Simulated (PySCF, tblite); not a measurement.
**C4H12AsBO2: geometry, infrared bands and NMR shifts**

What infrared bands and NMR shifts should C4H12AsBO2 (`[BH3-][AsH2+][C@H](C)COC=O`) show?

The runs use tblite 0.8.0 and PySCF 2.14.0, with density-fitted response routines of our own; the level of theory stands in each step. All values are computed, except where a source is named. Atoms count from 0, in the outputs and in this text.

### 1 The molecule as given

20 atoms, charge 0, multiplicity 1; geometry from: force field or distance geometry start.

Bonds of the start (Å): B0–As1 2.04, As1–C2 1.94, C2–C3 1.51, C2–C4 1.52, C4–O5 1.42, O5–C6 1.41, C6–O7 1.23, B0–H8 1.20, B0–H9 1.17, B0–H10 1.20, As1–H11 1.58, As1–H12 1.57, C2–H13 1.11, C3–H14 1.10, C3–H15 1.10, C3–H16 1.11, C4–H17 1.10, C4–H18 1.13, C6–H19 1.08.

### 2 Geometry optimisation with GFN2-xTB

Job settings and geometry (Å):

```
{"job": {"kind": "relax", "xc": "GFN2-xTB", "basis": "xTB"}, "charge": 0, "multiplicity": 1}
B      2.557500     0.417200     0.385800
As     0.964900    -0.523900     1.256100
C     -0.469100    -0.919500     0.014400
C     -0.090400    -1.904200    -1.064300
C     -1.098700     0.330400    -0.576200
O     -1.626100     1.109000     0.481300
C     -2.253700     2.333700     0.186700
O     -2.306500     2.654500    -1.003300
H      2.340200     0.592500    -0.781200
H      3.540600    -0.218300     0.477400
H      2.720800     1.462900     0.944000
H      1.438100    -1.830000     2.015700
H      0.395700     0.423900     2.376800
H     -1.277800    -1.408500     0.603300
H      0.713600    -2.566900    -0.701900
H      0.213400    -1.336300    -1.956600
H     -1.013900    -2.467700    -1.321900
H     -1.864200     0.042200    -1.318300
H     -0.254000     0.919900    -1.042300
H     -2.635700     2.899800     1.021300
```

Launch:

```sh
OMP_NUM_THREADS=1 python probes_run.py task.json out
```

This one command runs all jobs of the session in turn.

Log:

```text
step      E/eV     max force
  0    -717.49065    4.773
  1    -717.80684    4.587
  2    -718.01528    1.697
  3    -718.14693    1.101
  4    -718.30978    0.796
  5    -718.34196    0.709
  6    -718.38575    0.482
  7    -718.40267    0.401
  8    -718.42132    0.339
  9    -718.43268    0.326
 10    -718.44222    0.211
 11    -718.44946    0.275
 12    -718.45649    0.214
 13    -718.46212    0.154
 14    -718.46657    0.128
 15    -718.47013    0.164
 16    -718.47320    0.148
 17    -718.47582    0.103
 18    -718.47804    0.121
 19    -718.48018    0.118
 20    -718.48279    0.119
 21    -718.48635    0.165
 22    -718.49081    0.173
 23    -718.49562    0.157
 24    -718.50044    0.180
 25    -718.50565    0.193
 26    -718.51281    0.232
 27    -718.52222    0.243
 28    -718.52998    0.197
 29    -718.53461    0.183
 30    -718.53797    0.326
 31    -718.54233    0.204
 32    -718.54572    0.122
 33    -718.54815    0.116
 34    -718.55014    0.113
 35    -718.55238    0.098
 36    -718.55509    0.102
 37    -718.55844    0.131
 38    -718.56210    0.154
 39    -718.56552    0.145
 40    -718.56743    0.162
 41    -718.56627    0.313
 42    -718.56971    0.100
 43    -718.57041    0.081
 44    -718.57195    0.097
 45    -718.57284    0.088
 46    -718.57408    0.090
 47    -718.57517    0.072
 48    -718.57632    0.072
 49    -718.57733    0.076
 50    -718.57845    0.078
 51    -718.57968    0.078
 52    -718.58082    0.065
 53    -718.58165    0.062
 54    -718.58218    0.052
 55    -718.58259    0.044
 56    -718.58303    0.043
 57    -718.58354    0.082
 58    -718.58402    0.113
 59    -718.58451    0.100
 60    -718.58490    0.073
 61    -718.58526    0.040
 62    -718.58540    0.038
 63    -718.58562    0.030
 64    -718.58578    0.034
 65    -718.58599    0.042
 66    -718.58621    0.057
 67    -718.58648    0.057
 68    -718.58675    0.041
 69    -718.58697    0.029
 70    -718.58715    0.028
 71    -718.58731    0.034
 72    -718.58751    0.037
 73    -718.58777    0.035
 74    -718.58805    0.041
 75    -718.58834    0.048
 76    -718.58865    0.073
 77    -718.58898    0.042
 78    -718.58935    0.041
 79    -718.58972    0.037
 80    -718.58996    0.032
 81    -718.59017    0.030
 82    -718.59042    0.041
 83    -718.59065    0.037
 84    -718.59081    0.024
 85    -718.59092    0.021
 86    -718.59100    0.018
 87    -718.59108    0.026
 88    -718.59117    0.029
 89    -718.59124    0.025
 90    -718.59130    0.017
 91    -718.59134    0.014
 92    -718.59138    0.015
 93    -718.59143    0.017
 94    -718.59148    0.016
 95    -718.59154    0.016
 96    -718.59158    0.015
 97    -718.59163    0.015
 98    -718.59168    0.017
 99    -718.59174    0.019
100    -718.59179    0.019
101    -718.59182    0.018
102    -718.59185    0.016
103    -718.59187    0.013
104    -718.59190    0.018
105    -718.59195    0.022
106    -718.59199    0.018
107    -718.59202    0.015
108    -718.59205    0.013
109    -718.59209    0.017
110    -718.59214    0.022
111    -718.59222    0.023
112    -718.59230    0.021
113    -718.59237    0.020
114    -718.59243    0.020
115    -718.59249    0.022
116    -718.59255    0.025
117    -718.59261    0.021
118    -718.59266    0.014
119    -718.59270    0.024
120    -718.59277    0.036
121    -718.59288    0.042
122    -718.59301    0.036
123    -718.59312    0.021
124    -718.59319    0.021
125    -718.59327    0.032
126    -718.59340    0.045
127    -718.59358    0.048
128    -718.59375    0.029
129    -718.59387    0.021
130    -718.59397    0.025
131    -718.59409    0.042
132    -718.59422    0.058
133    -718.59450    0.051
134    -718.59512    0.063
135    -718.59581    0.069
136    -718.59635    0.095
137    -718.59660    0.112
138    -718.59740    0.048
139    -718.59803    0.106
140    -718.59867    0.124
141    -718.59959    0.193
142    -718.60061    0.149
143    -718.60198    0.100
144    -718.60287    0.088
145    -718.60452    0.091
146    -718.60573    0.140
147    -718.60679    0.080
148    -718.60778    0.074
149    -718.60856    0.061
150    -718.60949    0.071
151    -718.61035    0.061
152    -718.61137    0.073
153    -718.61233    0.066
154    -718.61325    0.055
155    -718.61373    0.128
156    -718.61459    0.163
157    -718.61693    0.199
158    -718.61926    0.173
159    -718.62229    0.149
160    -718.62415    0.125
161    -718.62255    0.292
162    -718.62682    0.096
163    -718.62805    0.096
164    -718.63163    0.106
165    -718.63473    0.099
166    -718.63743    0.174
167    -718.64026    0.132
168    -718.64218    0.186
169    -718.64385    0.107
170    -718.64525    0.068
171    -718.64662    0.075
172    -718.64749    0.108
173    -718.64827    0.099
174    -718.64898    0.089
175    -718.64953    0.068
176    -718.65001    0.062
177    -718.65047    0.053
178    -718.65097    0.067
179    -718.65164    0.074
180    -718.65249    0.064
181    -718.65320    0.054
182    -718.65378    0.055
183    -718.65438    0.045
184    -718.65474    0.042
185    -718.65504    0.035
186    -718.65524    0.028
187    -718.65540    0.030
188    -718.65553    0.024
189    -718.65569    0.031
190    -718.65584    0.038
191    -718.65598    0.036
192    -718.65611    0.032
193    -718.65623    0.029
194    -718.65639    0.024
195    -718.65660    0.036
196    -718.65688    0.049
197    -718.65721    0.047
198    -718.65759    0.035
199    -718.65802    0.047
200    -718.65855    0.054
201    -718.65901    0.153
202    -718.65954    0.071
203    -718.66008    0.057
204    -718.66080    0.102
205    -718.66115    0.057
206    -718.66170    0.120
207    -718.66194    0.066
208    -718.66216    0.030
209    -718.66230    0.073
210    -718.66238    0.066
211    -718.66246    0.045
212    -718.66252    0.029
213    -718.66260    0.021
214    -718.66269    0.021
215    -718.66279    0.018
216    -718.66288    0.024
217    -718.66296    0.025
218    -718.66304    0.038
219    -718.66312    0.019
220    -718.66320    0.044
221    -718.66331    0.022
222    -718.66343    0.023
223    -718.66354    0.024
224    -718.66360    0.020
225    -718.66364    0.020
226    -718.66367    0.011
227    -718.66369    0.017
228    -718.66371    0.011
229    -718.66372    0.007
```

Relaxation path: (not every step is listed)

```
step  energy from step 0 (eV)  largest force (eV/Å)
   0                   0.0000                4.7733
   1                  -0.3162                4.5866
   2                  -0.5246                1.6966
   3                  -0.6563                1.1014
   4                  -0.8191                0.7956
   5                  -0.8513                0.7086
   6                  -0.8951                0.4818
   7                  -0.9120                0.4009
   8                  -0.9307                0.3387
  29                  -1.0440                0.1834
  50                  -1.0878                0.0784
  71                  -1.0967                0.0336
  92                  -1.1007                0.0154
 113                  -1.1017                0.0199
 134                  -1.1045                0.0633
 155                  -1.1231                0.1283
 176                  -1.1594                0.0619
 197                  -1.1666                0.0472
 218                  -1.1724                0.0376
 224                  -1.1730                0.0196
 225                  -1.1730                0.0204
 226                  -1.1730                0.0110
 227                  -1.1730                0.0166
 228                  -1.1731                0.0115
 229                  -1.1731                0.0073
```

Close pairs (by a distance rule), those that changed most:

```
   bond  before (Å)  after (Å)  change (Å)
As1–H11       1.583      1.494      -0.089
As1–H12       1.574      1.486      -0.089
  O5–C6       1.407      1.323      -0.084
 As1–C2       1.938      1.985      +0.047
  C6–O7       1.234      1.193      -0.040
 C4–H18       1.131      1.098      -0.033
 C6–H19       1.078      1.103      +0.025
 C3–H16       1.112      1.090      -0.022
```

The next job starts from the end point, and lists it.

### 3 Harmonic vibrations with GFN2-xTB

Job settings and geometry (Å):

```
{"job": {"kind": "ir", "xc": "GFN2-xTB", "basis": "xTB"}, "charge": 0, "multiplicity": 1}
B      2.479265     0.652083     0.339491
As     0.956753    -0.450388     1.154071
C     -0.571316    -0.990851     0.007956
C     -0.101297    -1.957297    -1.069302
C     -1.126583     0.289935    -0.586577
O     -1.190122     1.239681     0.486236
C     -1.895379     2.339001     0.273819
O     -2.504725     2.605607    -0.716824
H      2.818138    -0.021092    -0.588177
H      3.305902     0.745625     1.189958
H      1.974589     1.686119     0.030219
H      1.296740    -1.813534     1.662958
H      0.233734    -0.081854     2.398589
H     -1.337859    -1.462149     0.629537
H      0.286776    -2.868693    -0.609147
H      0.700239    -1.503021    -1.655599
H     -0.914592    -2.227309    -1.743050
H     -2.124870     0.172326    -1.024864
H     -0.447656     0.680867    -1.355357
H     -1.842885     2.975622     1.173025
```

Log:

```text
mode    cm-1     km/mol
  1      25.5      3.69
  2      74.7      4.12
  3      86.6      2.17
  4      97.4      4.07
  5     131.3      2.85
  6     151.4      1.04
  7     189.7     13.20
  8     211.2      0.05
  9     237.7      4.08
 10     297.6      0.21
 11     351.7     18.29
 12     371.7      7.53
 13     403.6      2.91
 14     409.2      0.98
 15     538.2     15.94
 16     666.6     32.76
 17     680.8    116.57
 18     744.1     12.51
 19     763.8     70.82
 20     796.0      6.00
 21     914.9     25.33
 22     939.0      5.66
 23     961.8     15.62
 24     981.7    225.89
 25     988.9     39.82
 26    1010.6     20.52
 27    1079.3     68.35
 28    1105.6     16.45
 29    1138.7     41.62
 30    1154.6    176.93
 31    1178.5     69.57
 32    1185.4     45.10
 33    1191.2     34.54
 34    1234.2     11.29
 35    1272.3      3.03
 36    1326.3      3.28
 37    1347.1     32.32
 38    1405.8      7.10
 39    1456.8      3.50
 40    1479.5      4.72
 41    1484.5      5.94
 42    1791.9    551.77
 43    1968.4    560.45
 44    2014.2    492.00
 45    2389.8    131.79
 46    2425.9    126.93
 47    2444.0    140.60
 48    2833.3     74.48
 49    2907.5     12.38
 50    2926.4     35.47
 51    2930.5     25.29
 52    2979.1     30.56
 53    2984.3     18.05
 54    3005.7     35.39
```

Which atoms move in the most intense modes:

```
cm⁻¹  km/mol                      atoms
 982   225.9         H11 38 %, H12 37 %
1155   176.9  O5 29 %, C6 24 %, C2 12 %
1792   551.8           C6 59 %, O7 39 %
1968   560.5                   H11 98 %
2014   492.0                   H12 98 %
2390   131.8                    H8 92 %
2426   126.9                   H10 92 %
2444   140.6                    H9 93 %
```

### 4 NMR shieldings: PBE0/pcSseg-1

The job, as its differences from that of step 3:

```diff
@@ -1,2 +1,2 @@
-{"job": {"kind": "ir", "xc": "GFN2-xTB", "basis": "xTB"}, "charge": 0, "multiplicity": 1}
+{"job": {"kind": "nmr", "xc": "PBE0", "basis": "pcSseg-1"}, "charge": 0, "multiplicity": 1}
 B      2.479265     0.652083     0.339491
```

Method: GIAO PBE0/pcSseg-1 NMR shielding, non-relativistic, gas phase.

Log:

```text
coarse grid: 73256 points
cycle   1  E = -2569.6632931828  dE =  2.133e-01  |g| = 1.164e+00  |ddm| = 3.902e+00
cycle   2  E = -2569.3341925078  dE =  3.291e-01  |g| = 1.707e+00  |ddm| = 1.806e+00
cycle   3  E = -2569.8276567293  dE = -4.935e-01  |g| = 4.235e-01  |ddm| = 1.304e+00
cycle   4  E = -2569.8577103011  dE = -3.005e-02  |g| = 1.259e-01  |ddm| = 3.099e-01
cycle   5  E = -2569.8600856246  dE = -2.375e-03  |g| = 3.934e-02  |ddm| = 8.089e-02
cycle   6  E = -2569.8603408348  dE = -2.552e-04  |g| = 7.117e-03  |ddm| = 2.774e-02
cycle   7  E = -2569.8603502994  dE = -9.465e-06  |g| = 1.376e-03  |ddm| = 7.638e-03
final grid: 156000 points
cycle   8  E = -2569.8602947101  dE =  1.116e-07  |g| = 1.848e-03  |ddm| = 3.432e-03
cycle   9  E = -2569.8602936003  dE =  1.110e-06  |g| = 3.169e-03  |ddm| = 3.457e-03
cycle  10  E = -2569.8602953204  dE = -1.720e-06  |g| = 4.758e-04  |ddm| = 2.016e-03
cycle  11  E = -2569.8602953688  dE = -4.842e-08  |g| = 6.746e-05  |ddm| = 4.259e-04
cycle  12  E = -2569.8602953695  dE = -7.258e-10  |g| = 1.474e-05  |ddm| = 4.751e-05
converged SCF energy = -2569.8602953695

GIAO shielding tensors (ppm)
atom      isotropic    diamagn.    paramagn.     s11        s22        s33       span
  0 B      149.363     189.634     -40.271    141.996    145.784    160.309     18.313
  1 As    1489.711    2879.258   -1389.547   1366.948   1409.171   1693.013    326.066
  2 C      152.612     250.914     -98.302    133.523    161.154    163.160     29.637
  3 C      170.973     247.784     -76.810    159.050    166.204    187.666     28.615
  4 C      118.199     249.272    -131.073     93.374    108.577    152.647     59.273
  5 O      113.725     404.419    -290.694    -63.672    167.610    237.237    300.909
  6 C       22.778     244.535    -221.757    -80.857     72.644     76.546    157.403
  7 O     -117.330     400.902    -518.232   -403.246   -243.728    294.984    698.230
  8 H       30.495      29.554       0.941     26.029     29.178     36.277     10.248
  9 H       30.524      28.833       1.691     26.295     28.144     37.134     10.839
 10 H       30.641      29.967       0.674     25.906     30.032     35.986     10.080
 11 H       27.696      31.336      -3.639     20.505     22.868     39.717     19.212
 12 H       26.909      31.525      -4.617     19.208     22.640     38.879     19.670
 13 H       28.977      33.224      -4.247     25.294     26.489     35.149      9.856
 14 H       30.311      29.974       0.337     24.894     28.478     37.560     12.666
 15 H       30.154      30.700      -0.546     25.086     29.942     35.435     10.348
 16 H       30.348      29.351       0.997     25.105     27.393     38.545     13.441
 17 H       26.764      32.604      -5.839     21.735     27.556     31.002      9.267
 18 H       27.831      33.213      -5.382     25.002     27.776     30.716      5.714
 19 H       23.680      26.332      -2.652     18.804     24.316     27.919      9.116
```

Wall time 79 s (1 thread of Arm Neoverse N1, shared host); peak memory 1.1 GiB.

Shifts follow as δ = σ(reference) − σ, with reference shieldings (ppm) from runs at the same level and on the same kind of geometry: ¹H TMS 31.72, ¹³C TMS 186.9, ¹⁷O H2O 336.1, ¹¹B BF3·OEt2 100.1, ⁷⁵As AsH3 1989. The references are single molecules in the gas phase, so shifts against H2O, NH3, PH3, H3PO4 or CFCl3 are not on the usual liquid scales and can be off by tens of ppm. Shifts against hydride references such as AlH4− lie on their own scale. Atoms listed in one row are averaged.

```
        atoms                            environment  σ (ppm)  δ (ppm)
           C6                  ester carbonyl carbon     22.8    164.1
           C4                    sp3 CH2 bonded to O    118.2     68.7
           C2                    sp3 CH bonded to As    152.6     34.3
           C3                          methyl carbon    171.0     16.0
          H19   hydrogen on an ester carbonyl carbon    23.68     8.04
          H17     hydrogen on an sp3 CH2 bonded to O    26.76     4.95
          H12  hydrogen on an arsenic bonded to C, B    26.91     4.81
          H11  hydrogen on an arsenic bonded to C, B    27.70     4.02
          H18     hydrogen on an sp3 CH2 bonded to O    27.83     3.89
          H13     hydrogen on an sp3 CH bonded to As    28.98     2.74
H14, H15, H16            hydrogen on a methyl carbon    30.27     1.45
  H8, H9, H10       hydrogen on a boron bonded to As    30.55     1.16
           B0                boron bonded to As, 3 H    149.4    -49.3
          As1            arsenic bonded to C, B, 2 H     1490      499
           O7                  ester carbonyl oxygen   -117.3    453.4
           O5                    ester alkoxy oxygen    113.7    222.4
```

The run also stored atomic charges by several schemes (e):

```
atoms  Mulliken    IAO  Hirshfeld  ESP fit
   B0     -0.16  -0.63      -0.14    -0.24
  As1      0.13   0.73       0.37     0.39
   C2     -0.51  -0.27      -0.06    -0.10
   C3     -0.21  -0.42      -0.11    -0.46
   C4      0.14  -0.07       0.01     0.13
   O5     -0.48  -0.35      -0.08    -0.39
   C6      0.44   0.41       0.18     0.61
   O7     -0.40  -0.44      -0.25    -0.51
```

Mayer bond orders: B0–As1 0.74, As1–C2 0.95, C2–C3 1.01, C2–C4 0.96, C4–O5 0.82, O5–C6 1.12, C6–O7 1.97.

### 5 Results

| quantity | value |
| --- | --- |
| strongest single infrared mode (GFN2-xTB) | 1968 cm⁻¹, 560 km/mol |
| zero-point energy (GFN2-xTB) | 93.9 kcal/mol |
| ¹³C shifts against TMS (PBE0/pcSseg-1) | 164.1, 68.7, 34.3, 16.0 ppm |
| ¹H shifts against TMS (PBE0/pcSseg-1, means over atoms taken as alike) | 8.04, 4.95, 4.81, 4.02, 3.89, 2.74, 1.45, 1.16 ppm |
| ¹¹B shifts against BF3·OEt2 (PBE0/pcSseg-1) | -49.3 ppm |
| ⁷⁵As shifts against AsH3 (PBE0/pcSseg-1) | 499 ppm |
| ¹⁷O shifts against H2O (PBE0/pcSseg-1) | 453.4, 222.4 ppm |

What this shows: The optimisation took 229 steps and gained 1.173 eV; among the close pairs (by a distance rule), As1–H11 changed most, from 1.583 to 1.494 Å. All 54 modes are real, so the xTB geometry is a minimum. The strongest single mode, at 1968 cm⁻¹, moves mainly H11. Unscaled tight-binding wavenumbers are off by several per cent, some by more. Its intensities can rank the bands wrongly. At PBE0/pcSseg-1: Shielding is most anisotropic at O7 (span 698 ppm, paramagnetic term -518 ppm). Spin-orbit coupling is left out, which matters for shieldings and couplings at and beside the heavy atoms.
